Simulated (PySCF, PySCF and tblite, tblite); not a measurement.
# C4H10AsB: a scan of pyramidal angle, part 3 of 4

PySCF and tblite. Atoms count from 0. The steps go on from the part before.

### 14 Couplings, coordinate held at 63.1: B3LYP/pcseg-1+pcJ-1

Job settings and geometry (Å):

```
{"job": {"kind": "j", "xc": "B3LYP", "basis": {"default": "pcseg-1", "H": "pcJ-1", "B": "pcJ-1"}, "nuclei": ["H", "B"], "every": 2, "pop": false}, "charge": 0, "multiplicity": 1}
B      2.282195     0.766754     0.005658
As     1.472708    -0.817318     0.809440
C     -0.453674    -0.714704     0.119429
C     -0.548756    -1.376090    -1.251122
C     -0.972863     0.674552     0.106909
C     -1.660403     1.227012     1.093324
H      1.699442     1.589506    -0.593237
H      3.433426     0.931788     0.190357
H      2.140637    -0.523914    -0.665325
H     -1.032620    -1.301724     0.842804
H     -0.134557    -2.385804    -1.224041
H      0.003184    -0.797318    -1.993408
H     -1.587826    -1.441337    -1.574700
H     -0.746253     1.253133    -0.779397
H     -1.915216     0.673500     1.984607
H     -2.001396     2.247665     1.051630
```

What it wrote:

```text
coarse grid: 57952 points
cycle   1  E = -2418.8325068934  dE = -3.663e-01  |g| = 4.236e-01  |ddm| = 3.516e+00
cycle   2  E = -2418.8109437729  dE =  2.156e-02  |g| = 5.000e-01  |ddm| = 9.914e-01
cycle   3  E = -2418.8864907705  dE = -7.555e-02  |g| = 5.895e-02  |ddm| = 6.148e-01
cycle   4  E = -2418.8874364515  dE = -9.457e-04  |g| = 3.037e-02  |ddm| = 1.351e-01
cycle   5  E = -2418.8876681230  dE = -2.317e-04  |g| = 1.111e-02  |ddm| = 4.011e-02
cycle   6  E = -2418.8877001446  dE = -3.202e-05  |g| = 3.028e-03  |ddm| = 1.411e-02
cycle   7  E = -2418.8877026510  dE = -2.506e-06  |g| = 5.602e-04  |ddm| = 3.811e-03
final grid: 122840 points
cycle   8  E = -2418.8876850243  dE = -2.041e-08  |g| = 7.476e-04  |ddm| = 2.979e-03
cycle   9  E = -2418.8876847870  dE =  2.373e-07  |g| = 1.198e-03  |ddm| = 1.821e-03
cycle  10  E = -2418.8876851740  dE = -3.870e-07  |g| = 1.616e-04  |ddm| = 1.162e-03
cycle  11  E = -2418.8876851809  dE = -6.879e-09  |g| = 1.716e-05  |ddm| = 1.631e-04
cycle  12  E = -2418.8876851810  dE = -9.004e-11  |g| = 5.492e-06  |ddm| = 3.352e-05
converged SCF energy = -2418.8876851810

Indirect spin-spin couplings (Hz)
  i      j    bonds     total        FC       PSO       DSO        SD
  0 B    6 H    1    146.490   146.227    -1.148     0.985     0.426
  0 B    7 H    1    142.863   142.574    -1.042     0.943     0.387
  0 B    8 H    2     20.336    17.581     0.848     1.872     0.035
  0 B    9 H    3      1.015     1.692     0.087    -0.742    -0.022
  0 B   10 H    4     -0.208     0.070     0.092    -0.341    -0.029
  0 B   13 H    4      0.590     0.458    -0.199     0.347    -0.017
  0 B   14 H    5     -0.389    -0.254     0.084    -0.213    -0.006
  0 B   15 H    5     -0.298    -0.271     0.058    -0.078    -0.007
  6 H    7 H    2     -3.912    -4.623     2.023    -1.312         -
  6 H    8 H    3     -2.660    -4.721     0.808     1.252         -
  6 H    9 H    4     -1.078    -0.426     0.750    -1.403         -
  6 H   10 H    5     -0.236     0.079     0.467    -0.782         -
  6 H   11 H    5      0.547     0.037    -0.713     1.223         -
  6 H   13 H    5      1.544     0.609    -1.499     2.434         -
  7 H    8 H    3     -1.088    -3.192     0.866     1.239         -
  7 H    9 H    4     -0.285     0.949     0.795    -2.029         -
  7 H   10 H    5     -0.406     0.177     0.496    -1.079         -
  7 H   12 H    5      0.198     0.677     0.749    -1.228         -
  7 H   13 H    5      0.232     0.195     0.505    -0.467         -
  7 H   14 H    6     -0.352     0.026     0.481    -0.859         -
  7 H   15 H    6     -0.209    -0.041     0.441    -0.609         -
  8 H    9 H    3      2.919     4.746     0.792    -2.620         -
  8 H   10 H    4      1.093     0.335    -0.462     1.220         -
  8 H   11 H    4      1.005    -0.724    -1.263     2.993         -
  8 H   12 H    4      1.726     1.804     0.719    -0.796         -
  8 H   13 H    4      0.413    -0.154    -0.174     0.741         -
  8 H   14 H    5     -1.009     0.005     0.544    -1.558         -
  8 H   15 H    5     -0.497    -0.022     0.558    -1.034         -
  9 H   10 H    3      3.216     2.725     0.334     0.158         -
  9 H   11 H    3     13.943    14.494     1.835    -2.385         -
  9 H   12 H    3      6.135     5.758     0.290     0.087         -
  9 H   13 H    3      9.946    10.599     1.719    -2.372         -
  9 H   15 H    4     -1.028    -0.598     0.982    -1.412         -
 10 H   11 H    2    -13.494   -13.508     2.050    -2.036         -
 10 H   12 H    2    -14.158   -13.989     2.109    -2.278         -
 10 H   13 H    4     -0.181     0.111     1.086    -1.378         -
 10 H   14 H    5     -0.460    -0.192     0.634    -0.902         -
 10 H   15 H    5     -0.235     0.185     0.890    -1.310         -
 11 H   12 H    2    -13.300   -13.139     2.044    -2.205         -
 11 H   13 H    4      0.544    -0.304    -1.005     1.854         -
 11 H   14 H    5     -0.265     0.106     0.818    -1.189         -
 11 H   15 H    5     -0.252    -0.020     0.588    -0.820         -
 13 H   14 H    3     16.608    18.038     1.638    -3.068         -
 13 H   15 H    3     11.382    11.694     0.100    -0.413         -
 14 H   15 H    2     -0.093     0.515     2.771    -3.379         -
```

Wall time 53 s (1 thread of Arm Neoverse V1, shared host); peak memory 1.1 GiB.

Key values: HOMO -6.59 eV, LUMO -1.97 eV; dipole 1.46 D.

### 15 Couplings, coordinate held at 0: B3LYP/pcseg-1+pcJ-1

Job settings and geometry (Å):

```
{"job": {"kind": "j", "xc": "B3LYP", "basis": {"default": "pcseg-1", "H": "pcJ-1", "B": "pcJ-1"}, "nuclei": ["H", "B"], "every": 2, "pop": false}, "charge": 0, "multiplicity": 1}
B      2.544452     1.195886     0.244984
As     1.566698    -0.348901     0.007387
C     -0.411236    -0.671894    -0.071804
C     -0.760473    -1.472067    -1.320195
C     -1.059211     0.664824    -0.055745
C     -1.652198     1.199814     0.998039
H      1.957411     2.203420     0.368981
H      3.714684     1.127097     0.258684
H      2.153837    -1.705030    -0.178728
H     -0.699139    -1.234154     0.823561
H     -0.226896    -2.423389    -1.328684
H     -0.487746    -0.917937    -2.219688
H     -1.830167    -1.679762    -1.354996
H     -0.998407     1.218396    -0.987003
H     -1.733018     0.667803     1.933184
H     -2.090124     2.183013     0.968223
```

What it wrote:

```text
coarse grid: 57952 points
cycle   1  E = -2418.8327993279  dE = -2.945e-01  |g| = 4.167e-01  |ddm| = 3.486e+00
cycle   2  E = -2418.8021495453  dE =  3.065e-02  |g| = 5.059e-01  |ddm| = 9.983e-01
cycle   3  E = -2418.8866989159  dE = -8.455e-02  |g| = 7.465e-02  |ddm| = 6.409e-01
cycle   4  E = -2418.8881244720  dE = -1.426e-03  |g| = 4.213e-02  |ddm| = 1.403e-01
cycle   5  E = -2418.8886282655  dE = -5.038e-04  |g| = 1.227e-02  |ddm| = 5.282e-02
cycle   6  E = -2418.8886696386  dE = -4.137e-05  |g| = 3.013e-03  |ddm| = 1.601e-02
cycle   7  E = -2418.8886719352  dE = -2.297e-06  |g| = 9.218e-04  |ddm| = 3.613e-03
final grid: 122840 points
cycle   8  E = -2418.8887045842  dE =  2.802e-07  |g| = 1.417e-03  |ddm| = 3.338e-03
cycle   9  E = -2418.8887035489  dE =  1.035e-06  |g| = 2.334e-03  |ddm| = 3.610e-03
cycle  10  E = -2418.8887051873  dE = -1.638e-06  |g| = 1.152e-04  |ddm| = 2.279e-03
cycle  11  E = -2418.8887051914  dE = -4.045e-09  |g| = 2.186e-05  |ddm| = 1.718e-04
cycle  12  E = -2418.8887051915  dE = -1.119e-10  |g| = 6.409e-06  |ddm| = 2.578e-05
converged SCF energy = -2418.8887051915

Indirect spin-spin couplings (Hz)
  i      j    bonds     total        FC       PSO       DSO        SD
  0 B    6 H    1    153.670   153.020    -0.840     1.048     0.443
  0 B    7 H    1    159.579   159.016    -0.879     1.014     0.427
  0 B    8 H    2     12.788    14.885    -0.501    -1.611     0.015
  0 B    9 H    3      0.811     1.497     0.116    -0.789    -0.013
  0 B   11 H    4     -0.276     0.050     0.036    -0.392     0.030
  0 B   12 H    4      2.268     2.623     0.212    -0.561    -0.006
  6 H    7 H    2     -4.749    -5.564     2.376    -1.561         -
  6 H    8 H    3     19.510    22.989     0.865    -4.344         -
  6 H    9 H    4     -1.681    -0.951     0.430    -1.160         -
  6 H   10 H    5     -0.942    -0.051     0.524    -1.416         -
  6 H   11 H    5     -0.356     0.020     0.124    -0.500         -
  6 H   12 H    5     -0.878    -0.392     0.538    -1.024         -
  6 H   13 H    5      0.588     0.186    -0.480     0.882         -
  6 H   15 H    6      0.174     0.015    -0.190     0.349         -
  7 H    8 H    3     -0.656     0.373     0.133    -1.161         -
  7 H    9 H    4     -2.616    -1.371     0.619    -1.865         -
  7 H   10 H    5     -0.640     0.242     0.376    -1.258         -
  7 H   11 H    5     -0.451     0.221     0.322    -0.994         -
  7 H   12 H    5      0.986     1.680     0.641    -1.335         -
  7 H   13 H    5     -0.329     0.065     0.469    -0.863         -
  7 H   14 H    6     -0.369    -0.001     0.433    -0.802         -
  7 H   15 H    6     -0.293    -0.037     0.471    -0.727         -
  8 H    9 H    3     -1.444    -1.059     0.129    -0.515         -
  8 H   10 H    4      1.383    -0.136    -0.794     2.314         -
  8 H   11 H    4     -0.193    -0.075     0.158    -0.276         -
  8 H   12 H    4     -0.410    -0.081     0.774    -1.102         -
  8 H   13 H    4     -1.545     0.528     0.604    -2.677         -
  8 H   14 H    5     -2.448    -1.276     0.363    -1.535         -
  8 H   15 H    5     -2.362    -1.028     0.639    -1.973         -
  9 H   10 H    3      3.846     3.369     0.353     0.124         -
  9 H   11 H    3     14.243    14.801     1.861    -2.420         -
  9 H   12 H    3      4.192     3.826     0.331     0.035         -
  9 H   13 H    3     10.713    11.386     1.778    -2.451         -
  9 H   14 H    4      0.185    -0.726    -1.132     2.043         -
  9 H   15 H    4     -0.778    -0.340     0.989    -1.426         -
 10 H   11 H    2    -13.682   -13.710     2.089    -2.061         -
 10 H   12 H    2    -14.175   -14.011     2.137    -2.301         -
 10 H   13 H    4     -0.253     0.046     1.083    -1.381         -
 10 H   14 H    5     -0.494    -0.243     0.629    -0.880         -
 10 H   15 H    5     -0.310     0.119     0.894    -1.323         -
 11 H   12 H    2    -13.715   -13.554     2.089    -2.249         -
 11 H   13 H    4      0.638    -0.254    -0.938     1.831         -
 11 H   14 H    5     -0.297     0.061     0.822    -1.179         -
 11 H   15 H    5     -0.258    -0.028     0.591    -0.821         -
 13 H   14 H    3     16.617    18.011     1.662    -3.056         -
 13 H   15 H    3     11.423    11.690     0.138    -0.406         -
 14 H   15 H    2     -0.438     0.199     2.762    -3.400         -
```

Run time: 53 s. Hardware: 1 thread of Arm Neoverse V1, shared host; peak memory 0.96 GiB.

This run: HOMO -6.15 eV, LUMO -0.76 eV; dipole 2.47 D.

### 16 Couplings, coordinate held at -60.4: B3LYP/pcseg-1+pcJ-1

Job settings and geometry (Å):

```
{"job": {"kind": "j", "xc": "B3LYP", "basis": {"default": "pcseg-1", "H": "pcJ-1", "B": "pcJ-1"}, "nuclei": ["H", "B"], "every": 2, "pop": false}, "charge": 0, "multiplicity": 1}
B      2.351307     0.786080     0.570762
As     1.572318     0.156444    -1.141368
C     -0.223712    -0.421451    -0.324219
C     -0.799763    -1.589116    -1.121137
C     -1.143330     0.743619    -0.329318
C     -1.507461     1.421400     0.746475
H      1.740478     0.796495     1.568548
H      3.497738     1.025113     0.620408
H      2.228359    -0.969508    -0.327780
H     -0.030881    -0.734671     0.704700
H     -0.085091    -2.412604    -1.164724
H     -1.027043    -1.279953    -2.141576
H     -1.718388    -1.951809    -0.659759
H     -1.505333     1.043398    -1.308167
H     -1.173315     1.136403     1.731124
H     -2.157612     2.278491     0.692971
```

What it wrote:

```text
coarse grid: 57952 points
cycle   1  E = -2418.8458667288  dE = -4.302e-01  |g| = 3.865e-01  |ddm| = 3.502e+00
cycle   2  E = -2418.8324066656  dE =  1.346e-02  |g| = 4.474e-01  |ddm| = 8.891e-01
cycle   3  E = -2418.8893865004  dE = -5.698e-02  |g| = 5.883e-02  |ddm| = 5.223e-01
cycle   4  E = -2418.8901320609  dE = -7.456e-04  |g| = 3.545e-02  |ddm| = 1.168e-01
cycle   5  E = -2418.8904473477  dE = -3.153e-04  |g| = 9.613e-03  |ddm| = 3.935e-02
cycle   6  E = -2418.8904724097  dE = -2.506e-05  |g| = 2.960e-03  |ddm| = 1.447e-02
cycle   7  E = -2418.8904745891  dE = -2.179e-06  |g| = 7.078e-04  |ddm| = 3.405e-03
final grid: 122840 points
cycle   8  E = -2418.8904443991  dE =  6.295e-08  |g| = 9.749e-04  |ddm| = 2.413e-03
cycle   9  E = -2418.8904440057  dE =  3.934e-07  |g| = 1.573e-03  |ddm| = 2.348e-03
cycle  10  E = -2418.8904446350  dE = -6.292e-07  |g| = 1.977e-04  |ddm| = 1.471e-03
cycle  11  E = -2418.8904446456  dE = -1.068e-08  |g| = 2.576e-05  |ddm| = 2.448e-04
cycle  12  E = -2418.8904446458  dE = -1.901e-10  |g| = 4.506e-06  |ddm| = 3.797e-05
converged SCF energy = -2418.8904446458

Indirect spin-spin couplings (Hz)
  i      j    bonds     total        FC       PSO       DSO        SD
  0 B    6 H    1    145.943   146.470    -1.885     0.849     0.508
  0 B    7 H    1    140.771   141.228    -1.740     0.787     0.497
  0 B    8 H    2    -11.219   -12.353     0.081     1.075    -0.022
  0 B    9 H    3      3.152     3.136    -0.366     0.425    -0.043
  0 B   11 H    4     -0.569    -0.144     0.142    -0.582     0.015
  0 B   12 H    4      1.190     1.420     0.161    -0.379    -0.013
  0 B   13 H    4     -0.330    -0.038     0.086    -0.362    -0.016
  0 B   14 H    5      0.218     0.140    -0.145     0.224    -0.000
  6 H    7 H    2      0.336    -0.181     1.964    -1.447         -
  6 H    8 H    3     -1.392    -2.643     0.423     0.828         -
  6 H    9 H    4      0.607    -0.459    -1.366     2.432         -
  6 H   10 H    5     -0.205     0.081     0.286    -0.573         -
  6 H   11 H    5     -0.506     0.071     0.613    -1.190         -
  6 H   12 H    5     -0.167     0.029     0.396    -0.592         -
  6 H   13 H    5     -0.303     0.044     0.539    -0.886         -
  6 H   14 H    6      0.869     0.235    -1.124     1.758         -
  7 H    8 H    3      0.251    -1.137     0.336     1.052         -
  7 H    9 H    4     -0.315    -0.201     0.516    -0.630         -
  7 H   10 H    5     -0.203     0.387     0.395    -0.985         -
  7 H   11 H    5     -0.869    -0.016     0.576    -1.429         -
  7 H   12 H    5      1.181     1.692     0.654    -1.164         -
  7 H   13 H    5     -0.609     0.014     0.612    -1.236         -
  7 H   15 H    6     -0.244    -0.024     0.514    -0.733         -
  8 H    9 H    3      4.569     2.973    -0.676     2.272         -
  8 H   10 H    4      1.091    -0.129    -0.753     1.972         -
  8 H   11 H    4     -0.905    -0.199     0.439    -1.145         -
  8 H   12 H    4     -0.340    -0.184     0.637    -0.793         -
  8 H   13 H    4     -1.720     0.060     0.709    -2.489         -
  8 H   14 H    5     -0.827    -0.615     0.188    -0.400         -
  8 H   15 H    5     -1.398    -0.579     0.654    -1.473         -
  9 H   10 H    3      3.511     3.062     0.314     0.135         -
  9 H   11 H    3     14.079    14.644     1.821    -2.386         -
  9 H   12 H    3      4.424     4.061     0.253     0.110         -
  9 H   13 H    3     11.311    12.012     1.742    -2.443         -
  9 H   14 H    4      0.257    -0.648    -1.231     2.136         -
  9 H   15 H    4     -0.667    -0.228     0.965    -1.404         -
 10 H   11 H    2    -13.498   -13.517     2.086    -2.067         -
 10 H   12 H    2    -13.407   -13.225     2.129    -2.311         -
 10 H   13 H    4     -0.252     0.040     1.077    -1.369         -
 10 H   14 H    5     -0.455    -0.218     0.626    -0.863         -
 10 H   15 H    5     -0.250     0.168     0.899    -1.317         -
 11 H   12 H    2    -13.633   -13.471     2.094    -2.257         -
 11 H   13 H    4      0.625    -0.248    -0.924     1.797         -
 11 H   14 H    5     -0.294     0.046     0.809    -1.150         -
 11 H   15 H    5     -0.250    -0.025     0.584    -0.809         -
 13 H   14 H    3     16.518    17.935     1.646    -3.063         -
 13 H   15 H    3     11.299    11.595     0.139    -0.435         -
 14 H   15 H    2     -0.001     0.630     2.755    -3.386         -
```

It took 52 s on 1 thread of Arm Neoverse V1, shared host; peak memory 0.97 GiB.

Key values: HOMO -6.72 eV, LUMO -1.63 eV; dipole 0.63 D.

### 17 Couplings, coordinate held at 37.1: B3LYP/pcseg-1+pcJ-1

Job settings and geometry (Å):

```
{"job": {"kind": "j", "xc": "B3LYP", "basis": {"default": "pcseg-1", "H": "pcJ-1", "B": "pcJ-1"}, "nuclei": ["H", "B"], "every": 2, "pop": false}, "charge": 0, "multiplicity": 1}
B      2.331909     1.104049     0.042987
As     1.533659    -0.576768     0.510324
C     -0.437827    -0.708598     0.036922
C     -0.623641    -1.411317    -1.301364
C     -0.979456     0.672748     0.031142
C     -1.642933     1.223955     1.034625
H      1.749035     2.099709     0.259261
H      3.485611     1.174420    -0.160643
H      2.144688    -1.656051    -0.341686
H     -0.916824    -1.289563     0.831144
H     -0.199093    -2.415521    -1.266826
H     -0.131773    -0.855613    -2.100907
H     -1.682931    -1.496408    -1.545445
H     -0.772951     1.246956    -0.865637
H     -1.865742     0.672512     1.934902
H     -1.999492     2.239544     0.993664
```

What it wrote:

```text
coarse grid: 57952 points
cycle   1  E = -2418.8560002709  dE = -3.963e-01  |g| = 3.759e-01  |ddm| = 3.462e+00
cycle   2  E = -2418.8460681253  dE =  9.932e-03  |g| = 4.193e-01  |ddm| = 8.407e-01
cycle   3  E = -2418.8980975219  dE = -5.203e-02  |g| = 4.418e-02  |ddm| = 4.910e-01
cycle   4  E = -2418.8986220065  dE = -5.245e-04  |g| = 2.574e-02  |ddm| = 1.020e-01
cycle   5  E = -2418.8988340089  dE = -2.120e-04  |g| = 5.954e-03  |ddm| = 3.762e-02
cycle   6  E = -2418.8988431848  dE = -9.176e-06  |g| = 2.480e-03  |ddm| = 7.829e-03
final grid: 122840 points
cycle   7  E = -2418.8988876628  dE =  3.784e-06  |g| = 4.543e-03  |ddm| = 7.280e-03
cycle   8  E = -2418.8988732798  dE =  1.438e-05  |g| = 8.652e-03  |ddm| = 1.224e-02
cycle   9  E = -2418.8988931218  dE = -1.984e-05  |g| = 3.829e-04  |ddm| = 8.002e-03
cycle  10  E = -2418.8988931645  dE = -4.273e-08  |g| = 5.277e-05  |ddm| = 4.517e-04
cycle  11  E = -2418.8988931654  dE = -8.213e-10  |g| = 8.587e-06  |ddm| = 7.814e-05
converged SCF energy = -2418.8988931654

Indirect spin-spin couplings (Hz)
  i      j    bonds     total        FC       PSO       DSO        SD
  0 B    6 H    1    142.124   142.222    -1.488     0.922     0.469
  0 B    7 H    1    144.179   144.364    -1.504     0.871     0.448
  0 B    8 H    2      1.361     2.735    -0.531    -0.856     0.013
  0 B    9 H    3      3.318     3.962     0.124    -0.788     0.019
  0 B   10 H    4     -0.228     0.113     0.122    -0.483     0.019
  0 B   12 H    4      0.350     0.534     0.220    -0.407     0.003
  0 B   13 H    4      0.378     0.271    -0.186     0.323    -0.031
  0 B   14 H    5     -0.311    -0.134     0.033    -0.210     0.000
  0 B   15 H    5     -0.185    -0.135     0.019    -0.066    -0.003
  6 H    7 H    2     -4.697    -5.342     2.033    -1.388         -
  6 H    8 H    3      9.463    11.919     0.832    -3.288         -
  6 H    9 H    4     -1.069    -0.387     0.568    -1.250         -
  6 H   10 H    5     -0.754    -0.089     0.587    -1.252         -
  6 H   12 H    5     -0.696    -0.367     0.545    -0.875         -
  6 H   13 H    5      1.211     0.513    -0.808     1.506         -
  6 H   15 H    6      0.223     0.029    -0.269     0.463         -
  7 H    8 H    3      1.358     1.667     0.081    -0.390         -
  7 H    9 H    4     -0.883     0.372     0.759    -2.013         -
  7 H   10 H    5     -0.613     0.003     0.405    -1.020         -
  7 H   14 H    6     -0.372     0.049     0.526    -0.947         -
  7 H   15 H    6     -0.188     0.007     0.470    -0.665         -
  8 H    9 H    3     -1.811    -0.586     0.459    -1.683         -
  8 H   10 H    4      1.199    -0.524    -0.844     2.567         -
  8 H   11 H    4      0.889    -0.050    -0.311     1.251         -
  8 H   12 H    4     -0.754    -0.597     0.831    -0.988         -
  8 H   13 H    4     -0.939     0.302     0.404    -1.644         -
  8 H   14 H    5     -2.194    -0.696     0.473    -1.970         -
  8 H   15 H    5     -1.849    -0.571     0.633    -1.911         -
  9 H   10 H    3      4.188     3.696     0.306     0.186         -
  9 H   11 H    3     14.033    14.602     1.845    -2.413         -
  9 H   12 H    3      4.064     3.730     0.359    -0.025         -
  9 H   13 H    3     10.160    10.834     1.750    -2.425         -
  9 H   15 H    4     -0.868    -0.432     0.989    -1.425         -
 10 H   11 H    2    -13.490   -13.495     2.081    -2.076         -
 10 H   12 H    2    -14.123   -13.946     2.127    -2.304         -
 10 H   13 H    4     -0.188     0.113     1.087    -1.389         -
 10 H   14 H    5     -0.481    -0.227     0.622    -0.877         -
 10 H   15 H    5     -0.323     0.103     0.890    -1.315         -
 11 H   12 H    2    -13.631   -13.471     2.071    -2.231         -
 11 H   13 H    4      0.606    -0.259    -0.953     1.819         -
 11 H   14 H    5     -0.284     0.086     0.823    -1.193         -
 11 H   15 H    5     -0.261    -0.025     0.595    -0.831         -
 13 H   14 H    3     16.450    17.848     1.649    -3.046         -
 13 H   15 H    3     11.226    11.503     0.117    -0.394         -
 14 H   15 H    2     -0.236     0.388     2.765    -3.390         -
```

Run time: 52 s. Hardware: 1 thread of Arm Neoverse V1, shared host; peak memory 1 GiB.

In short: HOMO -6.51 eV, LUMO -1.79 eV; dipole 1.67 D.

(Continued in part 4 of 4.)
